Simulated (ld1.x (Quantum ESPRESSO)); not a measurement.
# An RRKJ potential for As, from input to tests

Task: generate the file, and judge it by its errors in other configurations, its logarithmic derivatives, its ghosts and its cutoff.

Method: ld1.x (Quantum ESPRESSO) 7.5, PBEsol, scalar-relativistic.

## 1. Starting point

The settings as typed:

| Item | Value |
| --- | --- |
| element | arsenic (As, Z = 33) |
| type | norm-conserving RRKJ (Kleinman–Bylander form) |
| frozen core | [Ar] 3d10 |
| valence charge | 5 |
| reference configuration | 4s2 4p2.75 (charge +0.25) |
| partial waves | 4p (bound): rc 1.60 bohr; 4d channel at 0.15 Ry: rc 1.90 bohr; 4s (bound): rc 1.75 bohr |
| local potential | the s channel |
| core correction | not asked for |

The nodes and maxima of the atom's own shells, from an earlier all-electron run, set the scale for the radii.

All-electron outer shells of the reference configuration (PBEsol, scalar-relativistic, ld1.x):

```
shell  level (eV)  outermost node (bohr)  outermost maximum (bohr)
   3p     -135.71                   0.22                      0.52
   3d      -42.89                      –                      0.47
   4s      -16.58                   0.73                      1.61
   4p       -7.10                   0.78                      1.97
```

## 2. The generation run

File As.in:

```
 &input
   title='As', zed=33., rel=1, dft='PBESOL', iswitch=3,
   config='[Ar] 3d10 4s2 4p2.75 4d-2',
   nld=3, rlderiv=2.05, eminld=-3.0, emaxld=5.0, deld=0.02
 /
 &inputp
   pseudotype=2, tm=.false., lloc=0,
   nlcc=.false.,
   file_pseudopw='As.UPF', file_wfcaegen='ae.wfc', file_wfcncgen='nc.wfc', file_beta='beta', file_chi='chi'
 /
3
4P  2  1   2.75   0.00  1.60  1.60  0.0
4D  3  2  -2.00   0.15  1.90  1.90  0.0
4S  1  0   2.00   0.00  1.75  1.75  0.0
 &test
   configts(1)='4s2 4p2.75'
 /
```

Run with:

```console
ld1.x < As.in > As.out
```

The output, As.out (without the banner and most projector matrices):

```text
     Program LD1 v.7.5
     --------------------------- All-electron run ----------------------------

     As
     scalar relativistic calculation

     atomic number is 33.00
     dft =PBESOL   lsd =0 sic =0 latt =0  beta=0.20 tr2=1.0E-14
     Exchange-correlation= PBESOL
                           (   1   4  10   8   0   0   0)
     mesh =1209 r(mesh) =  99.83237 a.u. xmin = -7.00 dx = 0.01250
     1 Ry =  13.60569312 eV, c = 137.03599908

     n l     nl                  e(Ry)          e(Ha)          e(eV)
     1 0     1S 1( 2.00)      -860.8393      -430.4196    -11712.3152
     2 0     2S 1( 2.00)      -109.3522       -54.6761     -1487.8121
     2 1     2P 1( 6.00)       -95.9340       -47.9670     -1305.2485
     3 0     3S 1( 2.00)       -14.1230        -7.0615      -192.1532
     3 1     3P 1( 6.00)        -9.9748        -4.9874      -135.7140
     3 2     3D 1(10.00)        -3.1521        -1.5761       -42.8870
     4 0     4S 1( 2.00)        -1.2185        -0.6093       -16.5789
     4 1     4P 1( 2.75)        -0.5219        -0.2609        -7.1002

     final scf error:  8.3E-15 reached in  38 iterations

     Etot =   -4518.302383 Ry,   -2259.151191 Ha,  -61474.635655 eV

     Ekin =    4604.869397 Ry,    2302.434698 Ha,   62652.439881 eV
     Encl =  -10889.248914 Ry,   -5444.624457 Ha, -148155.779069 eV
     Eh   =    1929.921927 Ry,     964.960963 Ha,   26257.925486 eV
     Exc  =    -163.844791 Ry,     -81.922396 Ha,   -2229.221953 eV

     normalization and overlap integrals

     s(1S/1S) =  1.000000  <r> =   0.0455  <r2> =    0.0028  r(max) =   0.0299
     s(2S/2S) =  1.000000  <r> =   0.2029  <r2> =    0.0485  r(max) =   0.1701
     s(2P/2P) =  1.000000  <r> =   0.1773  <r2> =    0.0385  r(max) =   0.1358
     s(3S/3S) =  1.000000  <r> =   0.5988  <r2> =    0.4133  r(max) =   0.5239
     s(3P/3P) =  1.000000  <r> =   0.6175  <r2> =    0.4483  r(max) =   0.5239
     s(3D/3D) =  1.000000  <r> =   0.6784  <r2> =    0.5824  r(max) =   0.4740
     s(4S/4S) =  1.000000  <r> =   1.9232  <r2> =    4.2558  r(max) =   1.6136
     s(4P/4P) =  1.000000  <r> =   2.4752  <r2> =    7.2160  r(max) =   1.9709

     ------------------------ End of All-electron run ------------------------

     --------------------- Generating NC pseudopotential ---------------------

      Generating local pot.: lloc=0, matching radius rcloc =   1.7500

      Wfc   4P  rcut= 1.614  Estimated cut-off energy=       65.65 Ry
      This function has    0 nodes for 0 < r <    1.614

      Wfc   4D  rcut= 1.922  Estimated cut-off energy=       60.29 Ry
      This function has    0 nodes for 0 < r <    1.922

     ------------------- End of pseudopotential generation -------------------

     [... the all-electron block is printed once more ...]


     Computing logarithmic derivative in   2.05909
     Message from routine run_pseudo:
     Warning: convergence not achieved
     Computing logarithmic derivative in   2.05909
     Computing the partial wave expansion
       no projector for channel:   0
     R is outside the sphere for l=    1 j= 0.00
     R is outside the sphere for l=    2 j= 0.00

     ---------------------- Testing the pseudopotential ----------------------

     As
     scalar relativistic calculation

     atomic number is 33.00   valence charge is  5.00
     dft =PBESOL   lsd =0 sic =0 latt =0  beta=0.20 tr2=1.0E-14
     mesh =1209 r(mesh) =  99.83237 xmin = -7.00 dx = 0.01250

     n l     nl             e AE (Ry)        e PS (Ry)    De AE-PS (Ry)
     1 0     4S   1( 2.00)       -1.21852       -1.21853        0.00001
     2 1     4P   1( 2.75)       -0.52186       -0.52186        0.00000

     eps = 1.3E-12  iter =201

     Etot =   -4518.302383 Ry,   -2259.151191 Ha,  -61474.635655 eV
     Etotps =   -12.190695 Ry,      -6.095348 Ha,    -165.862855 eV

     Ekin =       4.037400 Ry,       2.018700 Ha,      54.931628 eV
     Encl =     -22.726184 Ry,     -11.363092 Ha,    -309.205492 eV
     Ehrt =       9.115070 Ry,       4.557535 Ha,     124.016843 eV
     Ecxc =      -2.662599 Ry,      -1.331299 Ha,     -36.226499 eV
     Epseu=       0.045618 Ry,       0.022809 Ha,       0.620664 eV

     ---------------------- End of pseudopotential test ----------------------
```

Wall time 6.4 s (1 thread of Neoverse-V1, shared host). (Generation and the later configuration tests together.)

Partial waves on a coarse radial grid (AE all-electron, PS pseudo):

```tsv
r (bohr)	4s AE	4s PS
0.095	0.1670	0.0241
0.190	0.1550	0.0495
0.285	-0.1407	0.0776
0.380	-0.3417	0.1099
0.475	-0.3746	0.1478
0.570	-0.2836	0.1930
0.665	-0.1274	0.2467
0.760	0.0504	0.3096
0.855	0.2234	0.3812
0.950	0.3775	0.4594
1.045	0.5067	0.5400
1.140	0.6096	0.6175
1.235	0.6876	0.6858
1.330	0.7430	0.7400
1.425	0.7789	0.7773
1.520	0.7982	0.7978
1.615	0.8037	0.8037
1.710	0.7980	0.7980
1.805	0.7833	0.7833
1.900	0.7617	0.7617
1.995	0.7349	0.7349
2.090	0.7042	0.7042
2.185	0.6710	0.6710
2.280	0.6362	0.6362
2.375	0.6006	0.6006
2.470	0.5649	0.5649
```

## 3. Transferability test

File As.test.in:

```
 &input
   title='As', zed=33., rel=1, dft='PBESOL', iswitch=2,
   config='[Ar] 3d10 4s2 4p2.75 4d-2'
 /
 &test
   file_pseudo='As.UPF', nconf=8,
   configts(1)='4s2 4p2.75',
   configts(2)='4s2 4p3',
   configts(3)='4s2 4p2',
   configts(4)='4s2 4p1',
   configts(5)='4s0 4p5',
   configts(6)='4s2 4p3.3',
   configts(7)='4s2 4p2.5',
   configts(8)='4s2 4p0'
 /
```

Run with:

```console
ld1.x < As.test.in > As.test.out
```

As.test.out, the pseudopotential blocks, each with the warnings that came before it:

```text
     Warning: convergence not achieved
     ---------------------- Testing the pseudopotential ----------------------

     As
     scalar relativistic calculation

     atomic number is 33.00   valence charge is  5.00
     dft =PBESOL   lsd =0 sic =0 latt =0  beta=0.20 tr2=1.0E-14
     mesh =1209 r(mesh) =  99.83237 xmin = -7.00 dx = 0.01250

     n l     nl             e AE (Ry)        e PS (Ry)    De AE-PS (Ry)
     1 0     4S   1( 2.00)       -1.21852       -1.21853        0.00001
     2 1     4P   1( 2.75)       -0.52186       -0.52186        0.00000

     eps = 6.6E-12  iter =201

     Etot =   -4518.302383 Ry,   -2259.151191 Ha,  -61474.635655 eV
     Etotps =   -12.190695 Ry,      -6.095348 Ha,    -165.862855 eV

     Ekin =       4.037400 Ry,       2.018700 Ha,      54.931628 eV
     Encl =     -22.726184 Ry,     -11.363092 Ha,    -309.205492 eV
     Ehrt =       9.115070 Ry,       4.557535 Ha,     124.016843 eV
     Ecxc =      -2.662599 Ry,      -1.331299 Ha,     -36.226499 eV
     Epseu=       0.045618 Ry,       0.022809 Ha,       0.620664 eV

     ---------------------- End of pseudopotential test ----------------------

     Warning: convergence not achieved
     ---------------------- Testing the pseudopotential ----------------------

     As
     [...]
     n l     nl             e AE (Ry)        e PS (Ry)    De AE-PS (Ry)
     1 0     4S   1( 2.00)       -1.06594       -1.06586       -0.00008
     2 1     4P   1( 3.00)       -0.38192       -0.38184       -0.00008

     eps = 7.2E-13  iter =201

     Etot =   -4518.415180 Ry,   -2259.207590 Ha,  -61476.170341 eV
     Etotps =   -12.303501 Ry,      -6.151750 Ha,    -167.397655 eV
     dEtot_ae =      -0.112797 Ry
     dEtot_ps =      -0.112806 Ry,   Delta E=       0.000008 Ry

     [...]
     ---------------------- End of pseudopotential test ----------------------

     Warning: convergence not achieved
     ---------------------- Testing the pseudopotential ----------------------

     As
     [...]
     n l     nl             e AE (Ry)        e PS (Ry)    De AE-PS (Ry)
     1 0     4S   1( 2.00)       -1.71853       -1.71901        0.00048
     2 1     4P   1( 2.00)       -0.98166       -0.98214        0.00048

     eps = 3.4E-12  iter =201

     Etot =   -4517.742078 Ry,   -2258.871039 Ha,  -61467.012316 eV
     Etotps =   -11.630151 Ry,      -5.815075 Ha,    -158.236262 eV
     dEtot_ae =       0.560305 Ry
     dEtot_ps =       0.560544 Ry,   Delta E=      -0.000239 Ry

     [...]
     ---------------------- End of pseudopotential test ----------------------

     Warning: convergence not achieved
     ---------------------- Testing the pseudopotential ----------------------

     As
     [...]
     n l     nl             e AE (Ry)        e PS (Ry)    De AE-PS (Ry)
     1 0     4S   1( 2.00)       -2.46148       -2.46268        0.00120
     2 1     4P   1( 1.00)       -1.66813       -1.66944        0.00131

     eps = 1.2E-11  iter =201

     Etot =   -4516.423421 Ry,   -2258.211711 Ha,  -61449.071082 eV
     Etotps =   -10.310379 Ry,      -5.155190 Ha,    -140.279857 eV
     dEtot_ae =       1.878961 Ry
     dEtot_ps =       1.880316 Ry,   Delta E=      -0.001354 Ry

     [...]
     ---------------------- End of pseudopotential test ----------------------

     ---------------------- Testing the pseudopotential ----------------------

     As
     [...]
     n l     nl             e AE (Ry)        e PS (Ry)    De AE-PS (Ry)
     1 0     4S   1( 0.00)       -1.18971       -1.18815       -0.00156
     2 1     4P   1( 5.00)       -0.47281       -0.47242       -0.00040

     eps = 4.1E-16  iter = 13

     Etot =   -4517.013348 Ry,   -2258.506674 Ha,  -61457.097448 eV
     Etotps =   -10.902917 Ry,      -5.451459 Ha,    -148.341748 eV
     dEtot_ae =       1.289034 Ry
     dEtot_ps =       1.287778 Ry,   Delta E=       0.001257 Ry

     [...]
     ---------------------- End of pseudopotential test ----------------------

     Warning: convergence not achieved
     ---------------------- Testing the pseudopotential ----------------------

     As
     [...]
     n l     nl             e AE (Ry)        e PS (Ry)    De AE-PS (Ry)
     1 0     4S   1( 2.00)       -0.89443       -0.89430       -0.00013
     2 1     4P   1( 3.30)       -0.22477       -0.22465       -0.00012

     eps = 1.4E-11  iter =201

     Etot =   -4518.505858 Ry,   -2259.252929 Ha,  -61477.404082 eV
     Etotps =   -12.394158 Ry,      -6.197079 Ha,    -168.631107 eV
     dEtot_ae =      -0.203476 Ry
     dEtot_ps =      -0.203463 Ry,   Delta E=      -0.000013 Ry

     [...]
     ---------------------- End of pseudopotential test ----------------------

     Warning: convergence not achieved
     ---------------------- Testing the pseudopotential ----------------------

     As
     [...]
     n l     nl             e AE (Ry)        e PS (Ry)    De AE-PS (Ry)
     1 0     4S   1( 2.00)       -1.37868       -1.37881        0.00013
     2 1     4P   1( 2.50)       -0.66891       -0.66904        0.00012

     eps = 1.8E-12  iter =201

     Etot =   -4518.153698 Ry,   -2259.076849 Ha,  -61472.612699 eV
     Etotps =   -12.041973 Ry,      -6.020986 Ha,    -163.839385 eV
     dEtot_ae =       0.148684 Ry
     dEtot_ps =       0.148722 Ry,   Delta E=      -0.000038 Ry

     [...]
     ---------------------- End of pseudopotential test ----------------------

     Warning: convergence not achieved
     ---------------------- Testing the pseudopotential ----------------------

     As
     [...]
     n l     nl             e AE (Ry)        e PS (Ry)    De AE-PS (Ry)
     1 0     4S   1( 2.00)       -3.26783       -3.26762       -0.00021
     2 1     4P   1( 0.00)       -2.41608       -2.41588       -0.00021

     eps = 2.3E-12  iter =201

     Etot =   -4514.385827 Ry,   -2257.192914 Ha,  -61421.348207 eV
     Etotps =    -8.271473 Ry,      -4.135736 Ha,    -112.539118 eV
     dEtot_ae =       3.916555 Ry
     dEtot_ps =       3.919222 Ry,   Delta E=      -0.002667 Ry

     [...]
     ---------------------- End of pseudopotential test ----------------------
```

The tests as a table, with energies relative to 4s2 4p2.75. A star marks tests that logged a warning. The frozen-core shift comes from a second all-electron run, not shown, with the core orbitals held at their reference shape; it is that run's ΔE less the relaxed one.

| valence configuration | charge | ΔE all-electron (eV) | error AE − PS (meV) | frozen-core shift (meV) |
| --- | --- | --- | --- | --- |
| 4s2 4p3 * | 0 | -1.535 | +0.1 | -0.1 |
| 4s2 4p2 * | +1 | 7.623 | -3.3 | +3.5 |
| 4s2 4p1 * | +2 | 25.565 | -18 | +33 |
| 4s0 4p5 | 0 | 17.538 | +17 | +28 |
| 4s2 4p3.3 * | -0.3 | -2.768 | -0.2 | +0.1 |
| 4s2 4p2.5 * | +0.5 | 2.023 | -0.5 | n/a |
| 4s2 4p0 * | +3 | 53.287 | -36 | +138 |

## 4. Scattering by logarithmic derivatives

Taken from the files of the generation run. The phase is arctan(r·u′/u) with u = r·R, unwrapped, with energies in Ry. A pole is an energy at which the radial function vanishes at the test radius. The pseudo phase is shifted by a multiple of π to meet the all-electron one at the reference energy. Levels narrower than the energy grid can be missing from the poles. The last column is the largest difference on the grid between −1 and +1 Ry.

| channel | radius (bohr) | reference (Ry) | poles AE | poles PS | window around the reference with phases within 0.05 rad (Ry) | largest difference near zero (rad) |
| --- | --- | --- | --- | --- | --- | --- |
| s | 2.06 | -1.22 | 1.00 | 0.94 | below 3.6 | 0.006 |
| p | 2.06 | -0.52 | 2.53 | 2.58 | the whole range | 0.001 |
| d | 2.06 | 0.15 | none | none | -2.7 to 1.6 | 0.008 |

Phases (rad) along the scan:

```tsv
E (Ry)	d AE	d PS	p AE	p PS
-3.00	1.443	1.310	1.204	1.204
-2.52	1.326	1.290	1.147	1.147
-2.04	1.284	1.266	1.060	1.060
-1.56	1.245	1.234	0.910	0.910
-1.08	1.198	1.192	0.615	0.615
-0.60	1.135	1.133	0.001	0.001
-0.12	1.043	1.042	-0.728	-0.728
0.36	0.891	0.890	-1.125	-1.124
0.84	0.610	0.601	-1.317	-1.316
1.32	0.075	0.039	-1.426	-1.424
1.80	-0.590	-0.641	-1.497	-1.494
2.28	-1.011	-1.047	-1.548	-1.545
2.76	-1.229	-1.253	-1.589	-1.584
3.24	-1.353	-1.369	-1.625	-1.618
3.72	-1.434	-1.442	-1.657	-1.649
4.20	-1.491	-1.494	-1.690	-1.678
4.68	-1.535	-1.533	-1.724	-1.708
```

## 5. Cutoff and ghost test in a Bessel basis

A separate test, outside the generator: the pseudo-atom's Hamiltonian at the reference potential is diagonalised in spherical Bessel functions j_l(qr) that vanish at 20 bohr, with q² up to the cutoff.

All-electron valence levels (Ry): 4p -0.5219, 4s -1.2185. The lowest levels of each channel (Ry) by cutoff; the last column sums, over occupied levels, occupation times the distance from the level at 400 Ry. A positive value at high cutoff is not a bound level.

```tsv
cutoff (Ry)	p #1	d #1	s #1	f #1	Σ f·Δε (mRy)
8	-0.5019	-0.0940	-1.1360	0.0756	220.1
12	-0.5068	-1.0444	-1.1960	0.0756	86.5
15	-0.5132	-9.3047	-1.2072	0.0756	46.7
21	-0.5188	-66.9672	-1.2113	0.0756	23.0
30	-0.5214	-139.8344	-1.2138	0.0756	10.8
35	-0.5217	-166.6195	-1.2162	0.0756	5.3
40	-0.5218	-177.8491	-1.2177	0.0756	2.0
45	-0.5218	-179.9976	-1.2181	0.0756	1.0
55	-0.5219	-180.4645	-1.2183	0.0756	0.6
400	-0.5219	-181.0318	-1.2185	0.0756	0.0
```

The sum stays within 10 mRy from 35 Ry and within 1 mRy from 45 Ry. The sum leaves out empty levels, which can need more. Ghost test: ghost state, bound below the all-electron valence or empty levels of the same l: d at -2463.1 eV.

## 6. Summary of results

| quantity | value |
| --- | --- |
| cutoffs for 10 and 1 mRy, occupied levels | 35 Ry and 45 Ry |
| bound ghosts | d at -2463.06 eV |
| largest test error (AE − PS) | -36 meV, for 4s2 4p0 (one of 7 tests with a warning) |
| largest phase difference near zero energy, channels read | 0.008 rad |

What this shows: It has a bound ghost (d), a state that the atom doesn't have, and that rules the file out. By total energies transferability is fair: the largest error is 36 meV on 53.3 eV, for 4s2 4p0. That test lies far up in energy; among those under 40 eV, nearer to bonding, the largest error is 18 meV. The potential is soft on the atom at that tolerance: the looser tolerance needs 35 Ry. The slowest occupied level is 4s: taken alone it needs 40 Ry to come within 1 mRy, against 30 Ry for 4p. Near zero energy the phases of the channels with partial waves agree within 0.008 rad. All of this concerns the isolated atom, not yet a solid.
